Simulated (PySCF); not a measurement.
# GeHBr (SMILES [GeH][Br]): levels of theory compared

Wanted: a comparison of 3 runs (B2PLYP/STO-6G, wB97X-V/STO-6G, CCSD(T)/STO-6G) of GeHBr. Input form: a Python script.

The calculation is run with PySCF 2.14.0.

12 further runs of the same task are left out: 3 that didn't finish, 9 set aside as unsound or not needed.

### Step 1. The system as given

The species is GeHBr (3 atoms), meant as a singlet with charge 0. As SMILES, `[GeH][Br]`. The Ge1–Br2 distance was set to 3.508 Å, away from the relaxed value. At this shape a bond of the SMILES string is far longer than usual.

Bond lengths: Ge1–H3 1.598 Å. A long bond or contact: Ge1–Br2 3.508 Å.

### Step 2. The energy at B2PLYP/STO-6G (run 1)

The input, input.py:

```python
from pyscf import gto, dft, mp

mol = gto.M(
    atom='Ge 0.202306 -1.998404 -0.121941; Br 0.673600 1.417200 0.525900; H -1.201094 -1.760704 -0.849141',
    max_memory=1860,
    basis='sto-6g',
    verbose=3,
)

mf = dft.RKS(mol)
mf.xc = '0.53*HF + 0.47*B88, 0.73*LYP'
mf.conv_tol = 1e-10
mf.grids.level = 5
mf.kernel()
if not mf.converged:
    mf = mf.newton().run(mf.mo_coeff, mf.mo_occ)

pt = mp.MP2(mf, frozen=18).run()
energy = mf.e_tot + 0.27 * pt.e_corr
print('PT2 part  %.8f' % (0.27 * pt.e_corr))
print('E = %.10f Eh' % energy)
```

The run is started by

```sh
$ OMP_NUM_THREADS=1 python input.py
```

Output:

```text
converged SCF energy = -4626.3680206976
E(RMP2) = -4626.45834881619  E_corr = -0.0903281185942874
E(SCS-RMP2) = -4626.47425373436  E_corr = -0.106233036761492
PT2 part  -0.02438859
E = -4626.3924092896 Eh
```

It took 7.2 s on 1 thread of Arm Neoverse V1, shared host; peak memory 0.25 GiB.

### Step 3. The energy at wB97X-V/STO-6G (run 2)

The input, job.py:

```python
from pyscf import gto, dft

molecule = gto.M(
    atom='''
Ge       0.202306      -1.998404      -0.121941
Br       0.673600       1.417200       0.525900
H       -1.201094      -1.760704      -0.849141
''',
    verbose=4,
    max_memory=1860,
    basis='sto-6g',
)

calc0 = dft.RKS(molecule)
calc0.xc = 'wb97x-v'
calc0.grids.level = 5
calc0.conv_tol = 1e-10
calc0.nlcgrids.level = 1
calc0.kernel()
if not calc0.converged:
    calc0 = calc0.newton().run(calc0.mo_coeff, calc0.mo_occ)

etot = calc0.e_tot
print('E = %.10f Eh' % etot)
```

The run is started by

```sh
$ OMP_NUM_THREADS=1 python job.py
```

Output:

```text
PySCF version 2.14.0

[INPUT] num. atoms = 3
[INPUT] num. electrons = 68
[INPUT] charge = 0
[INPUT] spin (= nelec alpha-beta = 2S) = 0
[INPUT] symmetry False subgroup None
[INPUT] Mole.unit = angstrom
[INPUT] Symbol           X                Y                Z      unit          X                Y                Z       unit  Magmom
[INPUT]  1 Ge     0.202306000000  -1.998404000000  -0.121941000000 AA    0.382302933356  -3.776436246235  -0.230435093356 Bohr   0.0
[INPUT]  2 Br     0.673600000000   1.417200000000   0.525900000000 AA    1.272919517507   2.678119863734   0.993806968909 Bohr   0.0
[INPUT]  3 H     -1.201094000000  -1.760704000000  -0.849141000000 AA   -2.269738709858  -3.327248346426  -1.604643931139 Bohr   0.0

nuclear repulsion = 184.234042421936
number of shells = 17
number of NR pGTOs = 222
number of NR cGTOs = 37
basis = sto-6g
ecp = {}

[... 82 lines left out ...]
converged SCF energy = -4626.73542705026
E = -4626.7354270503 Eh
```

Run time: 53 s. Hardware: 1 thread of Arm Neoverse V1, shared host; peak memory 0.25 GiB.

### Step 4. The energy at CCSD(T)/STO-6G (run 3)

The input, run.py:

```python
from pyscf import gto, cc

mol = gto.M(
    atom=[
    ('Ge', (0.202306, -1.998404, -0.121941)),
    ('Br', (0.673600, 1.417200, 0.525900)),
    ('H', (-1.201094, -1.760704, -0.849141)),
],
    basis='sto-6g',
    max_memory=1860,
    spin=0,
    verbose=3,
)

hf = mol.RHF()
hf.conv_tol = 1e-10
hf.kernel()
if not hf.converged:
    hf = hf.newton().run(hf.mo_coeff, hf.mo_occ)

mycc = cc.CCSD(hf, frozen=18)
mycc.kernel()
e_t = mycc.ccsd_t()
energy = mycc.e_tot + e_t
print('E = %.10f Eh' % energy)
```

The run is started by

```sh
$ OMP_NUM_THREADS=1 python run.py
```

Output:

```text
converged SCF energy = -4624.31263018054
E(CCSD) = -4624.402681107123  E_corr = -0.09005092657928955
CCSD(T) correction = -0.00133060092835197
E = -4624.4040117081 Eh
```

Wall time 2.3 s (1 thread of Arm Neoverse V1, shared host); peak memory 0.12 GiB.

### Step 5. Overview of the runs

| run | level | frozen core orbitals | nlc grid | energy (Eh) | dipole moment (D) of the reference | HOMO energy (eV) | LUMO energy (eV) | wall time |
| --- | --- | --- | --- | --- | --- | --- | --- | --- |
| 1 | B2PLYP/STO-6G | 18 | – | -4626.392409 | 6.35 | -3.96 | 0.08 | 7.2 s |
| 2 | wB97X-V/STO-6G | – | 1 | -4626.735427 | 6.37 | -5.20 | 0.91 | 53 s |
| 3 | CCSD(T)/STO-6G | 18 | – | -4624.404012 | 7.99 | -4.74 | 2.19 | 2.3 s |

### Step 6. Outcome

| quantity | value |
| --- | --- |
| run 3: total energy | -4624.40401 Eh |
| run 3: dipole moment (Hartree–Fock density) | 7.99 D |
| run 3: HOMO energy (Hartree–Fock orbitals) | -4.74 eV |
| run 3: LUMO energy (Hartree–Fock orbitals) | 2.19 eV |
| run 3: HOMO–LUMO gap (Hartree–Fock orbitals) | 6.92 eV |
| run 3: correlation energy (18 core orbitals frozen) | -91.4 mEh |
| run 3: (T) correction | -1.33 mEh |
| run 3: T1 diagnostic | 0.041 |

Totals of different functionals can't be ranked against each other. In run 3 the T1 diagnostic is large, so a single reference may not serve. In runs 1, 2, 3 the basis is minimal, so the values are rough. All runs together took 62 s, the longest 53 s.
